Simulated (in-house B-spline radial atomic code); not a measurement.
# Rn¹¹⁺: excited configurations in jj coupling

How much energy does it take to promote electrons of Rn¹¹⁺ to other shells? Each configuration is solved by itself and compared with the reference.

Program: in-house B-spline radial atomic code version 1. Level of theory: Dirac-Hartree-Fock, average of configuration, Fermi nucleus, basis-set limit. These are calculated values, not measurements, unless marked.

**1. Starting point**

| Item | Value |
| --- | --- |
| element | radon (Z = 86) |
| charge | +11 |
| electrons | 75 |
| configuration | 1s2 2s2 2p6 3s2 3p6 3d10 4s2 4p6 4d10 4f14 5s2 5p6 5d-4 5d+3 |
| Hamiltonian | Dirac-Coulomb |
| nucleus | Fermi, rms radius 5.691 fm |

In configurations, a minus sign after the shell means j = l − 1/2 and a plus sign j = l + 1/2; the count of electrons follows.

Settings, as recorded:

```ini
Z = 86
electrons = 75.0
configuration = 1s2 2s2 2p6 3s2 3p6 3d10 4s2 4p6 4d10 4f14 5s2 5p6 5d-4 5d+3
hamiltonian = dirac
method = hf
spin_polarised = False
nucleus = fermi
rms_radius = 5.6915
mass_number = 222
atomic_mass = 222.017576017
speed_of_light = 137.035999084
```

The reference is known from an earlier run: -23567.902176 hartree in all. Up to eight levels, counted from the top:

```tsv
orbital	occupation	energy (eV)	<r> (bohr)
4d5/2	6	-732.95	0.4017
4f5/2	6	-427.70	0.4013
4f7/2	8	-420.05	0.4064
5s1/2	2	-398.52	0.7644
5p1/2	2	-344.89	0.8003
5p3/2	4	-305.60	0.8677
5d3/2	4	-224.53	0.9727
5d5/2	3	-218.60	0.9971
```

**2. Run with 1s2 2s2 2p6 3s2 3p6 3d10 4s2 4p6 4d10 4f14 5s2 5p-1 5p+4 5d-2 5d+5 7p+1**

The settings differ from step 1 so:

```diff
@@ -2,3 +2,3 @@
 electrons = 75.0
-configuration = 1s2 2s2 2p6 3s2 3p6 3d10 4s2 4p6 4d10 4f14 5s2 5p6 5d-4 5d+3
+configuration = 1s2 2s2 2p6 3s2 3p6 3d10 4s2 4p6 4d10 4f14 5s2 5p-1 5p+4 5d-2 5d+5 7p+1
 hamiltonian = dirac
```

The program writes no log. Results of the run, from its result record (rounded, main fields):

```text
{
  "status": "converged",
  "scf [iteration, energy, orbital gradient]": [
    [1, -23542.4447902, 1.26],
    [2, -23555.6381398, 0.451],
    [3, -23558.073304, 0.101],
    [4, -23558.1999136, 0.0345],
    [5, -23558.2105171, 0.0103],
    [6, -23558.2118354, 0.00412],
    [7, -23558.2119694, 4.59e-05],
    [8, -23558.2119694, 7.48e-06],
    [9, -23558.2119694, 3.18e-07]
  ],
  "energy [hartree]": {"total": -23558.2119694, "kinetic": 27896.380893, "nuclear": -59473.1334199, "coulomb": 8423.66086447, "exact_exchange": -405.12030695},
  "breit [hartree]": {"gaunt": 32.82827, "retardation": -3.476245, "frequency_dependence": -0.717865},
  "qed [hartree]": {"self_energy": 25.46858, "uehling": -5.755433, "wichmann_kroll": 0.2823007},
  "recoil [hartree]": 0.03419189,
  "total_with_corrections [hartree]": -23509.5481606,
  "orbitals [hartree, bohr; first row names the columns]": [
    ["name", "occ", "eps", "<r>"],
    ["1s1/2", 2.0, -3648.6631, 0.015043],
    ["2s1/2", 2.0, -676.25686, 0.062495],
    ["2p1/2", 2.0, -649.78625, 0.051095],
    ["2p3/2", 4.0, -548.57428, 0.060479],
    ["3s1/2", 2.0, -174.18722, 0.16229],
    ["3p1/2", 2.0, -162.24256, 0.15324],
    ["3p3/2", 4.0, -139.09168, 0.17015],
    ["3d3/2", 4.0, -119.9282, 0.1476],
    ["3d5/2", 6.0, -115.1357, 0.15268],
    ["4s1/2", 2.0, -48.56602, 0.35595],
    ["4p1/2", 2.0, -43.237294, 0.35655],
    ["4p3/2", 4.0, -37.370476, 0.3893],
    ["4d3/2", 4.0, -28.762659, 0.39047],
    ["4d5/2", 6.0, -27.687003, 0.40111],
    ["4f5/2", 6.0, -16.420323, 0.39958],
    ["4f7/2", 8.0, -16.170691, 0.40562],
    ["5s1/2", 2.0, -15.154045, 0.75937],
    ["5p1/2", 1.0, -13.14624, 0.79091],
    ["5p3/2", 4.0, -11.843717, 0.8591],
    ["5d3/2", 2.0, -8.6608698, 0.95938],
    ["5d5/2", 5.0, -8.5458214, 0.97822],
    ["7p3/2", 1.0, -3.1799221, 2.8043]
  ],
  "sum_r [bohr^k]": {"-1": 691.6348, "1": 31.27071, "2": 27.75411},
  "energy_minus_base [hartree]": 9.69020689,
  "energy_minus_base_with_corrections [hartree]": 9.66088293
}
```

Wall time 1.4 s (1 thread, shared host).

energy_minus_base is the energy less that of the reference run.

**3. 1s2 2s2 2p6 3s2 3p6 3d10 4s2 4p6 4d10 4f14 5s2 5p6 5d-3 5d+4**

Settings, as recorded:

```ini
Z = 86
electrons = 75.0
configuration = 1s2 2s2 2p6 3s2 3p6 3d10 4s2 4p6 4d10 4f14 5s2 5p6 5d-3 5d+4
hamiltonian = dirac
method = hf
spin_polarised = False
nucleus = fermi
rms_radius = 5.6915
mass_number = 222
atomic_mass = 222.017576017
speed_of_light = 137.035999084
```

Results of the run:

```text
{
  "status": "converged",
  "scf [iteration, energy, orbital gradient]": [
    [1, -23552.715536, 1.25],
    [2, -23565.1644398, 0.442],
    [3, -23567.5693833, 0.0985],
    [4, -23567.6898701, 0.0326],
    [5, -23567.6997953, 0.00984],
    [6, -23567.7010218, 0.00393],
    [7, -23567.7011564, 6.36e-05],
    [8, -23567.7011565, 4.9e-06],
    [9, -23567.7011565, 4.93e-07]
  ],
  "energy [hartree]": {"total": -23567.7011565, "kinetic": 27909.9238781, "nuclear": -59546.9471777, "coulomb": 8476.36753119, "exact_exchange": -407.045388063},
  "breit [hartree]": {"gaunt": 32.85626, "retardation": -3.478639, "frequency_dependence": -0.716745},
  "qed [hartree]": {"self_energy": 25.46877, "uehling": -5.755818, "wichmann_kroll": 0.2823258},
  "recoil [hartree]": 0.03417497,
  "total_with_corrections [hartree]": -23519.0108256,
  "orbitals [hartree, bohr; first row names the columns]": [
    ["name", "occ", "eps", "<r>"],
    ["1s1/2", 2.0, -3647.8279, 0.015043],
    ["2s1/2", 2.0, -675.4811, 0.062497],
    ["2p1/2", 2.0, -649.02399, 0.051095],
    ["2p3/2", 4.0, -547.78906, 0.060481],
    ["3s1/2", 2.0, -173.44649, 0.1623],
    ["3p1/2", 2.0, -161.51804, 0.15323],
    ["3p3/2", 4.0, -138.34729, 0.17016],
    ["3d3/2", 4.0, -119.19644, 0.14761],
    ["3d5/2", 6.0, -114.38368, 0.1527],
    ["4s1/2", 2.0, -47.853778, 0.35607],
    ["4p1/2", 2.0, -42.563235, 0.35619],
    ["4p3/2", 4.0, -36.653712, 0.38962],
    ["4d3/2", 4.0, -28.08077, 0.39094],
    ["4d5/2", 6.0, -26.963359, 0.40162],
    ["4f5/2", 6.0, -15.726357, 0.40107],
    ["4f7/2", 8.0, -15.45728, 0.40651],
    ["5s1/2", 2.0, -14.65566, 0.76428],
    ["5p1/2", 2.0, -12.609327, 0.79922],
    ["5p3/2", 4.0, -11.278684, 0.86764],
    ["5d3/2", 3.0, -8.249481, 0.97192],
    ["5d5/2", 4.0, -8.0472523, 0.99642]
  ],
  "sum_r [bohr^k]": {"-1": 692.4931, "1": 29.43149, "2": 20.08723},
  "energy_minus_base [hartree]": 0.201019823,
  "energy_minus_base_with_corrections [hartree]": 0.198217989
}
```

Run time: 1.2 s. Hardware: 1 thread, shared host.

Radial density 4πr²n(r) and radial functions P(r) = rR(r):

```tsv
r (bohr)	4πr²n	5p3/2	5d5/2
0.00147	27.11	0.0045	0.0000
0.00221	45.11	0.0094	0.0001
0.00332	70.29	0.0195	0.0003
0.00500	99.79	0.0393	0.0010
0.00753	123.4	0.0764	0.0031
0.0113	127.8	0.1390	0.0092
0.0171	115.6	0.2327	0.0263
0.0257	121.5	0.3293	0.0685
0.0387	156.8	0.3453	0.1590
0.0583	152.7	0.1431	0.3062
0.0877	131.3	-0.2794	0.4322
0.132	155.9	-0.4884	0.3125
0.199	101.4	0.0677	-0.2044
0.299	105.5	0.7217	-0.6339
0.451	72.50	0.0678	-0.1653
0.679	31.37	-1.1404	0.8620
1.02	17.81	-1.0822	1.1340
1.54	2.465	-0.3229	0.5307
2.32	0.04459	-0.0255	0.0809
3.49	3.859e-05	-0.0003	0.0025
```

Clear maxima of the radial density (full grid of the record): 0.0092, 0.048, 0.13, 0.30 bohr.

**4. 1s2 2s2 2p6 3s2 3p6 3d10 4s2 4p6 4d10 4f14 5s2 5p6 5d-2 5d+5**

The settings differ from step 3 so:

```diff
@@ -2,3 +2,3 @@
 electrons = 75.0
-configuration = 1s2 2s2 2p6 3s2 3p6 3d10 4s2 4p6 4d10 4f14 5s2 5p6 5d-3 5d+4
+configuration = 1s2 2s2 2p6 3s2 3p6 3d10 4s2 4p6 4d10 4f14 5s2 5p6 5d-2 5d+5
 hamiltonian = dirac
```

Results of the run:

```text
{
  "status": "converged",
  "scf [iteration, energy, orbital gradient]": [
    [1, -23552.5281731, 1.25],
    [2, -23565.0044923, 0.439],
    [3, -23567.3849962, 0.0986],
    [4, -23567.5046713, 0.0327],
    [5, -23567.5145229, 0.00995],
    [6, -23567.5157471, 0.00387],
    [7, -23567.5158797, 6.01e-05],
    [8, -23567.5158797, 6.39e-06],
    [9, -23567.5158798, 5.12e-07]
  ],
  "energy [hartree]": {"total": -23567.5158797, "kinetic": 27909.3667612, "nuclear": -59545.070807, "coulomb": 8475.3351512, "exact_exchange": -407.146985161},
  "breit [hartree]": {"gaunt": 32.85323, "retardation": -3.478647, "frequency_dependence": -0.7168902},
  "qed [hartree]": {"self_energy": 25.46931, "uehling": -5.755835, "wichmann_kroll": 0.2823267},
  "recoil [hartree]": 0.03417479,
  "total_with_corrections [hartree]": -23518.8282138,
  "orbitals [hartree, bohr; first row names the columns]": [
    ["name", "occ", "eps", "<r>"],
    ["1s1/2", 2.0, -3647.8502, 0.015043],
    ["2s1/2", 2.0, -675.50105, 0.062497],
    ["2p1/2", 2.0, -649.03642, 0.051095],
    ["2p3/2", 4.0, -547.81415, 0.060481],
    ["3s1/2", 2.0, -173.46332, 0.1623],
    ["3p1/2", 2.0, -161.53274, 0.15322],
    ["3p3/2", 4.0, -138.36543, 0.17016],
    ["3d3/2", 4.0, -119.20381, 0.14762],
    ["3d5/2", 6.0, -114.40673, 0.1527],
    ["4s1/2", 2.0, -47.870006, 0.35607],
    ["4p1/2", 2.0, -42.569744, 0.35624],
    ["4p3/2", 4.0, -36.673199, 0.38959],
    ["4d3/2", 4.0, -28.078398, 0.39103],
    ["4d5/2", 6.0, -26.990771, 0.40153],
    ["4f5/2", 6.0, -15.734738, 0.40081],
    ["4f7/2", 8.0, -15.477788, 0.40663],
    ["5s1/2", 2.0, -14.665607, 0.76413],
    ["5p1/2", 2.0, -12.544038, 0.7981],
    ["5p3/2", 4.0, -11.326517, 0.86759],
    ["5d3/2", 2.0, -8.2473353, 0.97157],
    ["5d5/2", 5.0, -8.0609941, 0.99575]
  ],
  "sum_r [bohr^k]": {"-1": 692.4713, "1": 29.44845, "2": 20.12567},
  "energy_minus_base [hartree]": 0.386296534,
  "energy_minus_base_with_corrections [hartree]": 0.380829753
}
```

Wall time 1.2 s (1 thread, shared host).

**5. Run with 1s2 2s2 2p6 3s2 3p6 3d10 4s2 4p6 4d10 4f14 5s2 5p6 5d-1 5d+6**

The settings differ from step 4 so:

```diff
@@ -2,3 +2,3 @@
 electrons = 75.0
-configuration = 1s2 2s2 2p6 3s2 3p6 3d10 4s2 4p6 4d10 4f14 5s2 5p6 5d-2 5d+5
+configuration = 1s2 2s2 2p6 3s2 3p6 3d10 4s2 4p6 4d10 4f14 5s2 5p6 5d-1 5d+6
 hamiltonian = dirac
```

Results of the run:

```text
{
  "status": "converged",
  "scf [iteration, energy, orbital gradient]": [
    [1, -23552.3535924, 1.25],
    [2, -23564.9342486, 0.417],
    [3, -23567.2195321, 0.0994],
    [4, -23567.3355778, 0.0337],
    [5, -23567.3450326, 0.01],
    [6, -23567.3462351, 0.00373],
    [7, -23567.3463674, 4.9e-05],
    [8, -23567.3463675, 7.79e-06],
    [9, -23567.3463675, 6.14e-07]
  ],
  "energy [hartree]": {"total": -23567.3463674, "kinetic": 27908.8246816, "nuclear": -59543.237714, "coulomb": 8474.82158148, "exact_exchange": -407.754916522},
  "breit [hartree]": {"gaunt": 32.85033, "retardation": -3.478657, "frequency_dependence": -0.7170349},
  "qed [hartree]": {"self_energy": 25.46985, "uehling": -5.755852, "wichmann_kroll": 0.2823275},
  "recoil [hartree]": 0.03417472,
  "total_with_corrections [hartree]": -23518.6612279,
  "orbitals [hartree, bohr; first row names the columns]": [
    ["name", "occ", "eps", "<r>"],
    ["1s1/2", 2.0, -3647.872, 0.015043],
    ["2s1/2", 2.0, -675.52052, 0.062497],
    ["2p1/2", 2.0, -649.04834, 0.051094],
    ["2p3/2", 4.0, -547.83876, 0.060481],
    ["3s1/2", 2.0, -173.47971, 0.1623],
    ["3p1/2", 2.0, -161.54698, 0.15322],
    ["3p3/2", 4.0, -138.38312, 0.17016],
    ["3d3/2", 4.0, -119.2107, 0.14763],
    ["3d5/2", 6.0, -114.42936, 0.15269],
    ["4s1/2", 2.0, -47.885839, 0.35606],
    ["4p1/2", 2.0, -42.575847, 0.35628],
    ["4p3/2", 4.0, -36.692303, 0.38956],
    ["4d3/2", 4.0, -28.075628, 0.39112],
    ["4d5/2", 6.0, -27.017924, 0.401],
    ["4f5/2", 6.0, -15.742729, 0.40056],
    ["4f7/2", 8.0, -15.497924, 0.40676],
    ["5s1/2", 2.0, -14.675281, 0.76398],
    ["5p1/2", 2.0, -12.478476, 0.79699],
    ["5p3/2", 4.0, -11.374159, 0.86755],
    ["5d3/2", 1.0, -8.2449649, 0.97124],
    ["5d5/2", 6.0, -8.0744396, 0.99553]
  ],
  "sum_r [bohr^k]": {"-1": 692.4499, "1": 29.4649, "2": 20.16284},
  "energy_minus_base [hartree]": 0.55580883,
  "energy_minus_base_with_corrections [hartree]": 0.547815703
}
```

Wall time 1.2 s (1 thread, shared host).

**6. All configurations in order**

| net move | configuration | energy above the reference (eV) | with Breit, QED, recoil (eV) | largest <r> (bohr) |
| --- | --- | --- | --- | --- |
| 5d3/2 → 5d5/2 | 1s2 2s2 2p6 3s2 3p6 3d10 4s2 4p6 4d10 4f14 5s2 5p6 5d-3 5d+4 | 5.470 | 5.394 | 0.996 |
| 2×5d3/2 → 2×5d5/2 | 1s2 2s2 2p6 3s2 3p6 3d10 4s2 4p6 4d10 4f14 5s2 5p6 5d-2 5d+5 | 10.512 | 10.363 | 0.996 |
| 3×5d3/2 → 3×5d5/2 | 1s2 2s2 2p6 3s2 3p6 3d10 4s2 4p6 4d10 4f14 5s2 5p6 5d-1 5d+6 | 15.124 | 14.907 | 0.996 |
| 2×5d3/2, 5p1/2 → 2×5d5/2, 7p3/2 | 1s2 2s2 2p6 3s2 3p6 3d10 4s2 4p6 4d10 4f14 5s2 5p-1 5p+4 5d-2 5d+5 7p+1 | 263.68 | 262.89 | 2.80 |

The energies run from 5.470 eV (5d3/2 → 5d5/2) to 263.68 eV (2×5d3/2, 5p1/2 → 2×5d5/2, 7p3/2). Koopmans' estimate of the ionisation threshold is 218.60 eV; 1 configuration exceeds it by over 2 % and could autoionise. These are averages over configurations, without correlation, not spectroscopic levels.
